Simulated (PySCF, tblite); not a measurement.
# C6H13GaGe: geometry, infrared bands and NMR shifts

Aim: predict the infrared bands and NMR shifts of C6H13GaGe (`C#[C][GaH][C@H](CC)[CH2][GeH3]`).

Computed with tblite 0.8.0 and PySCF 2.14.0, with density-fitted response routines of our own, on a single molecule in the gas phase. Atoms count from 0, in the outputs and in this text.

## Step 1: The molecule as given

21 atoms, charge 0, multiplicity 1; geometry from: force field or distance geometry start.

Bonds of the start (Å): C0–C1 1.23, C1–Ga2 2.11, Ga2–C3 2.06, C3–C4 1.51, C4–C5 1.52, C3–C6 1.52, C6–Ge7 1.93, C0–H8 1.07, Ga2–H9 1.63, C3–H10 1.11, C4–H11 1.11, C4–H12 1.10, C5–H13 1.12, C5–H14 1.10, C5–H15 1.13, C6–H16 1.12, C6–H17 1.13, Ge7–H18 1.54, Ge7–H19 1.55, Ge7–H20 1.55.

## Step 2: Optimising the geometry with GFN2-xTB

The job: settings as JSON, then the geometry in Å.

```
{"job": {"kind": "relax", "xc": "GFN2-xTB", "basis": "xTB"}, "charge": 0, "multiplicity": 1}
C      2.859300    -1.693900    -0.793600
C      1.884200    -1.009600    -1.100600
Ga     0.192500     0.143100    -1.594300
C     -0.724300     0.524800     0.207100
C      0.477600     0.993200     0.988900
C      1.097800     2.228100     0.346200
C     -1.160900    -0.793300     0.816500
Ge    -2.415900    -1.729700    -0.317300
H      3.711700    -2.295500    -0.542900
H      0.775000     1.365400    -2.498800
H     -1.531400     1.283800     0.259900
H      0.143000     1.194500     2.027500
H      1.253100     0.212200     0.997900
H      0.430400     2.666600    -0.434900
H      2.107100     2.015700    -0.023800
H      1.122400     2.995700     1.170500
H     -1.632500    -0.585200     1.807900
H     -0.287500    -1.496900     0.942200
H     -1.650800    -2.524200    -1.395200
H     -3.436700    -0.761600    -0.962500
H     -3.223100    -2.716200     0.563200
```

The run is started by

```console
$ OMP_NUM_THREADS=1 python probes_run.py task.json out
```

One launch serves the whole session: the jobs run in the order shown.

What it wrote:

```text
step      E/eV     max force
  0    -610.59997    1.871
  1    -610.73076    3.062
  2    -610.86626    2.049
  3    -610.97767    0.828
  4    -611.06378    0.490
  5    -611.09440    0.479
  6    -611.13530    0.472
  7    -611.16783    0.406
  8    -611.19740    0.446
  9    -611.21742    0.312
 10    -611.23180    0.358
 11    -611.24311    0.319
 12    -611.25739    0.373
 13    -611.27669    0.464
 14    -611.29737    0.360
 15    -611.31324    0.365
 16    -611.32518    0.344
 17    -611.33656    0.348
 18    -611.34769    0.303
 19    -611.35895    0.317
 20    -611.37137    0.336
 21    -611.38578    0.348
 22    -611.40123    0.427
 23    -611.41418    0.314
 24    -611.42305    0.213
 25    -611.43013    0.206
 26    -611.43779    0.271
 27    -611.44848    0.355
 28    -611.46234    0.312
 29    -611.47420    0.198
 30    -611.48003    0.219
 31    -611.48254    0.133
 32    -611.48561    0.126
 33    -611.48906    0.125
 34    -611.49263    0.123
 35    -611.49534    0.112
 36    -611.49811    0.119
 37    -611.50125    0.143
 38    -611.50555    0.173
 39    -611.50984    0.143
 40    -611.51304    0.110
 41    -611.51547    0.107
 42    -611.51779    0.101
 43    -611.51984    0.113
 44    -611.52158    0.101
 45    -611.52338    0.086
 46    -611.52551    0.101
 47    -611.52765    0.095
 48    -611.52927    0.089
 49    -611.53027    0.067
 50    -611.53111    0.057
 51    -611.53218    0.070
 52    -611.53349    0.104
 53    -611.53469    0.106
 54    -611.53560    0.082
 55    -611.53625    0.058
 56    -611.53697    0.069
 57    -611.53765    0.074
 58    -611.53829    0.065
 59    -611.53881    0.056
 60    -611.53936    0.069
 61    -611.54003    0.088
 62    -611.54078    0.078
 63    -611.54139    0.062
 64    -611.54190    0.057
 65    -611.54244    0.066
 66    -611.54310    0.084
 67    -611.54373    0.066
 68    -611.54421    0.056
 69    -611.54459    0.053
 70    -611.54503    0.064
 71    -611.54560    0.074
 72    -611.54614    0.056
 73    -611.54655    0.052
 74    -611.54692    0.044
 75    -611.54737    0.064
 76    -611.54801    0.070
 77    -611.54863    0.056
 78    -611.54905    0.047
 79    -611.54934    0.051
 80    -611.54961    0.048
 81    -611.54987    0.033
 82    -611.55007    0.026
 83    -611.55018    0.021
 84    -611.55026    0.028
 85    -611.55033    0.025
 86    -611.55040    0.019
 87    -611.55046    0.017
 88    -611.55050    0.017
 89    -611.55055    0.021
 90    -611.55060    0.020
 91    -611.55065    0.016
 92    -611.55069    0.015
 93    -611.55071    0.014
 94    -611.55073    0.012
 95    -611.55074    0.010
```

Along the way: (not every step is listed)

```tsv
step	energy from step 0 (eV)	largest force (eV/Å)
0	0.0000	1.8708
1	-0.1308	3.0625
2	-0.2663	2.0485
3	-0.3777	0.8284
4	-0.4638	0.4896
5	-0.4944	0.4795
6	-0.5353	0.4716
7	-0.5679	0.4059
8	-0.5974	0.4459
16	-0.7252	0.3441
24	-0.8231	0.2134
32	-0.8856	0.1264
40	-0.9131	0.1095
48	-0.9293	0.0885
56	-0.9370	0.0689
64	-0.9419	0.0573
72	-0.9462	0.0560
80	-0.9496	0.0482
88	-0.9505	0.0169
90	-0.9506	0.0199
91	-0.9507	0.0163
92	-0.9507	0.0146
93	-0.9507	0.0140
94	-0.9508	0.0117
95	-0.9508	0.0096
```

Close pairs (by a distance rule), those that changed most:

```tsv
bond	before (Å)	after (Å)	change (Å)
C1–Ga2	2.106	1.970	-0.136
Ge7–H20	1.549	1.498	-0.051
Ge7–H19	1.548	1.499	-0.049
Ga2–H9	1.628	1.584	-0.045
C5–H15	1.127	1.088	-0.039
C6–H17	1.129	1.096	-0.033
C6–Ge7	1.933	1.966	+0.033
Ge7–H18	1.542	1.510	-0.032
```

The final coordinates are the input of the step that follows.

## Step 3: Infrared spectrum with GFN2-xTB

The job: settings as JSON, then the geometry in Å.

```
{"job": {"kind": "ir", "xc": "GFN2-xTB", "basis": "xTB"}, "charge": 0, "multiplicity": 1}
C      3.009662    -1.962939    -1.060926
C      2.063515    -1.230974    -1.238067
Ga     0.496823    -0.053606    -1.437692
C     -0.548489     0.502601     0.241798
C      0.381320     1.216878     1.228003
C      1.028496     2.435010     0.583382
C     -1.175780    -0.742862     0.879324
Ge    -2.358625    -1.664030    -0.392221
H      3.840288    -2.600025    -0.921346
H      0.164939     0.338647    -2.935530
H     -1.359121     1.196494    -0.033013
H     -0.174902     1.524627     2.120537
H      1.164870     0.520372     1.550871
H      0.269432     3.130919     0.226351
H      1.637192     2.118882    -0.277329
H      1.676746     2.956265     1.284477
H     -1.725634    -0.478226     1.790107
H     -0.384137    -1.438198     1.180568
H     -1.555646    -2.088653    -1.598902
H     -3.452301    -0.772395    -0.897111
H     -3.007567    -2.891843     0.170355
```

What it wrote:

```text
mode    cm-1     km/mol
  1       9.8      0.05
  2      41.8      0.11
  3      48.7      0.03
  4      73.5      0.22
  5     103.4      0.22
  6     124.8      0.18
  7     133.4      0.87
  8     150.9      4.22
  9     161.9      7.71
 10     218.0      7.38
 11     241.1      2.57
 12     306.2    117.58
 13     319.4     50.52
 14     397.0      6.79
 15     412.3     40.29
 16     443.1     11.37
 17     473.0     42.73
 18     503.7     65.39
 19     560.0    326.68
 20     662.4     27.42
 21     679.8     46.61
 22     680.6     28.87
 23     776.5    318.96
 24     780.5    162.92
 25     835.3     24.33
 26     857.2     60.64
 27     860.6    108.24
 28     928.8      1.47
 29    1008.9     18.77
 30    1035.6     16.13
 31    1051.9     17.00
 32    1092.6      9.30
 33    1094.4      1.79
 34    1205.3      4.56
 35    1208.2      5.65
 36    1255.6      8.36
 37    1289.2      2.86
 38    1336.0      1.22
 39    1402.6      1.58
 40    1456.0      1.36
 41    1472.3      1.80
 42    1485.4      1.86
 43    1489.5      2.14
 44    1540.0    604.62
 45    1903.2    187.03
 46    2013.4    442.92
 47    2052.6    468.94
 48    2130.9     26.41
 49    2831.6     64.22
 50    2866.8     68.09
 51    2889.2     72.44
 52    2911.2     36.91
 53    2913.1     57.20
 54    2931.2     72.70
 55    3005.1     30.64
 56    3029.1     34.41
 57    3307.6      5.21
```

The strongest bands and the atoms that carry them (share of the mass-weighted mode):

```tsv
cm⁻¹	km/mol	atoms
306	117.6	H9 59 %, Ga2 11 %
560	326.7	H9 80 %
776	319.0	H19 30 %, H20 25 %, H18 23 %
780	162.9	H17 19 %, H16 18 %, C6 17 %, H20 12 %
1540	604.6	H9 97 %
1903	187.0	H18 77 %, H20 12 %, H19 10 %
2013	442.9	H19 42 %, H20 35 %, H18 21 %
2053	468.9	H20 52 %, H19 47 %
```

## Step 4: Nuclear shieldings: PBE0/pcSseg-1

Same as in step 3 but for these lines:

```diff
@@ -1,2 +1,2 @@
-{"job": {"kind": "ir", "xc": "GFN2-xTB", "basis": "xTB"}, "charge": 0, "multiplicity": 1}
+{"job": {"kind": "nmr", "xc": "PBE0", "basis": "pcSseg-1"}, "charge": 0, "multiplicity": 1}
 C      3.009662    -1.962939    -1.060926
```

Level: GIAO PBE0/pcSseg-1 NMR shielding, non-relativistic, gas phase.

What it wrote:

```text
coarse grid: 78048 points
cycle   1  E = -4236.7988329952  dE = -6.625e-01  |g| = 1.360e+00  |ddm| = 4.302e+00
cycle   2  E = -4236.6874580826  dE =  1.114e-01  |g| = 1.545e+00  |ddm| = 1.818e+00
cycle   3  E = -4236.9665967119  dE = -2.791e-01  |g| = 1.490e-01  |ddm| = 1.171e+00
cycle   4  E = -4236.9698332269  dE = -3.237e-03  |g| = 6.777e-02  |ddm| = 1.862e-01
cycle   5  E = -4236.9708203874  dE = -9.872e-04  |g| = 1.469e-02  |ddm| = 7.116e-02
cycle   6  E = -4236.9708606574  dE = -4.027e-05  |g| = 7.785e-03  |ddm| = 1.559e-02
cycle   7  E = -4236.9708742590  dE = -1.360e-05  |g| = 1.984e-03  |ddm| = 6.293e-03
cycle   8  E = -4236.9708751512  dE = -8.922e-07  |g| = 4.326e-04  |ddm| = 1.858e-03
final grid: 163416 points
cycle   9  E = -4236.9708539226  dE = -4.531e-08  |g| = 6.726e-04  |ddm| = 2.543e-03
cycle  10  E = -4236.9708536535  dE =  2.692e-07  |g| = 1.245e-03  |ddm| = 1.388e-03
cycle  11  E = -4236.9708540130  dE = -3.596e-07  |g| = 2.080e-04  |ddm| = 9.119e-04
cycle  12  E = -4236.9708540221  dE = -9.077e-09  |g| = 1.799e-05  |ddm| = 1.470e-04
cycle  13  E = -4236.9708540222  dE = -6.912e-11  |g| = 8.617e-06  |ddm| = 2.575e-05
converged SCF energy = -4236.9708540222

GIAO shielding tensors (ppm)
atom      isotropic    diamagn.    paramagn.     s11        s22        s33       span
  0 C       77.012     261.369    -184.357     -4.855     -1.065    236.955    241.811
  1 C       88.383     265.034    -176.651    -14.231     -8.027    287.407    301.638
  2 Ga    1260.583    2638.353   -1377.770    967.224   1405.966   1408.559    441.335
  3 C      140.272     252.578    -112.306    108.594    144.454    167.769     59.174
  4 C      149.846     247.536     -97.690    132.498    145.352    171.688     39.190
  5 C      164.466     248.944     -84.478    149.670    160.262    183.466     33.796
  6 C      168.994     249.944     -80.950    154.289    162.266    190.427     36.138
  7 Ge    1562.470    2755.914   -1193.443   1481.422   1524.753   1681.236    199.813
  8 H       29.369      33.383      -4.014     24.247     24.618     39.242     14.996
  9 H       25.290      27.486      -2.196     19.310     20.831     35.730     16.419
 10 H       29.649      34.799      -5.150     25.791     30.928     32.229      6.438
 11 H       29.961      31.599      -1.638     25.221     28.915     35.746     10.524
 12 H       29.634      32.668      -3.034     26.722     29.203     32.976      6.254
 13 H       30.460      30.063       0.396     26.465     28.670     36.244      9.779
 14 H       31.225      30.507       0.718     26.295     32.533     34.847      8.551
 15 H       30.199      28.011       2.188     25.599     26.773     38.225     12.626
 16 H       30.237      31.283      -1.045     24.465     28.973     37.273     12.808
 17 H       30.046      32.441      -2.396     26.321     29.365     34.451      8.130
 18 H       28.549      29.002      -0.453     21.043     26.514     38.090     17.047
 19 H       28.186      29.482      -1.296     21.564     23.368     39.626     18.063
 20 H       27.967      28.563      -0.597     21.167     21.910     40.823     19.656
```

Run time: 1.9 min. Hardware: 1 thread of Arm Neoverse N1, shared host; peak memory 1.2 GiB.

The references, computed at this level on geometries of the same kind, shield at (ppm): 1H TMS 31.72, 13C TMS 186.9, 73Ge GeMe4 1331. Their shielding less the atom's gives the shift. The references are single molecules in the gas phase. Atoms listed in one row are averaged.

```tsv
atoms	environment	σ (ppm)	δ (ppm)
C0	terminal alkyne carbon	77.0	109.9
C1	alkyne carbon	88.4	98.5
C3	sp3 CH bonded to Ga	140.3	46.7
C4	sp3 CH2	149.8	37.1
C5	methyl carbon	164.5	22.5
C6	sp3 CH2 bonded to Ge	169.0	17.9
H9	hydrogen on a Ga bonded to 2 C	25.29	6.43
H18, H19, H20	hydrogen on a germanium bonded to C	28.23	3.48
H8	hydrogen on a terminal alkyne carbon	29.37	2.35
H12	hydrogen on an sp3 CH2	29.63	2.08
H10	hydrogen on an sp3 CH bonded to Ga	29.65	2.07
H11	hydrogen on an sp3 CH2	29.96	1.76
H17	hydrogen on an sp3 CH2 bonded to Ge	30.05	1.67
H16	hydrogen on an sp3 CH2 bonded to Ge	30.24	1.48
H13, H14, H15	hydrogen on a methyl carbon	30.63	1.09
Ga2	Ga bonded to 2 C, H	1261	–
Ge7	germanium bonded to C, 3 H	1562	-232
```

The run also stored atomic charges by several schemes (e):

```tsv
atoms	Mulliken	IAO	Hirshfeld	ESP fit
C0	-0.27	-0.21	-0.11	-0.43
C1	-0.22	-0.31	-0.21	-0.12
Ga2	0.82	0.61	0.44	0.45
C3	-0.64	-0.34	-0.12	-0.18
C4	-0.19	-0.24	-0.07	0.20
C5	-0.28	-0.40	-0.11	-0.39
C6	-0.42	-0.48	-0.15	-0.24
Ge7	0.21	0.48	0.30	0.28
```

Mayer bond orders: C0–C1 2.64, C1–Ga2 0.73, Ga2–C3 0.77, C3–C4 1.00, C4–C5 1.06, C3–C6 0.99, C6–Ge7 0.95.

## Step 5: Results

| quantity | value |
| --- | --- |
| strongest single infrared mode (GFN2-xTB) | 1540 cm⁻¹, 605 km/mol |
| zero-point energy (GFN2-xTB) | 95.8 kcal/mol |
| 13C shifts against TMS (PBE0/pcSseg-1) | 109.9, 98.5, 46.7, 37.1, 22.5, 17.9 ppm |
| 1H shifts against TMS (PBE0/pcSseg-1, means over atoms taken as alike) | 6.43, 3.48, 2.35, 2.08, 2.07, 1.76, 1.67, 1.48, 1.09 ppm |
| 73Ge shifts against GeMe4 (PBE0/pcSseg-1) | -232 ppm |
| shieldings of Ga (PBE0/pcSseg-1) | Ga2 1260.6 ppm |

In words: Over 95 steps the energy fell by 0.951 eV; of the close pairs, C1–Ga2 changed most, 2.106 to 1.970 Å. All 57 modes are real, so the xTB geometry is a minimum. The strongest single mode, at 1540 cm⁻¹, moves mainly H9. GFN2-xTB is a fitted tight-binding method: band positions and strengths are rough. Its intensities can rank the bands wrongly. At PBE0/pcSseg-1: The largest span, 441 ppm, is at Ga2, where the paramagnetic term is -1378 ppm. Spin-orbit coupling is left out, which matters for shieldings and couplings at and beside the heavy atoms.
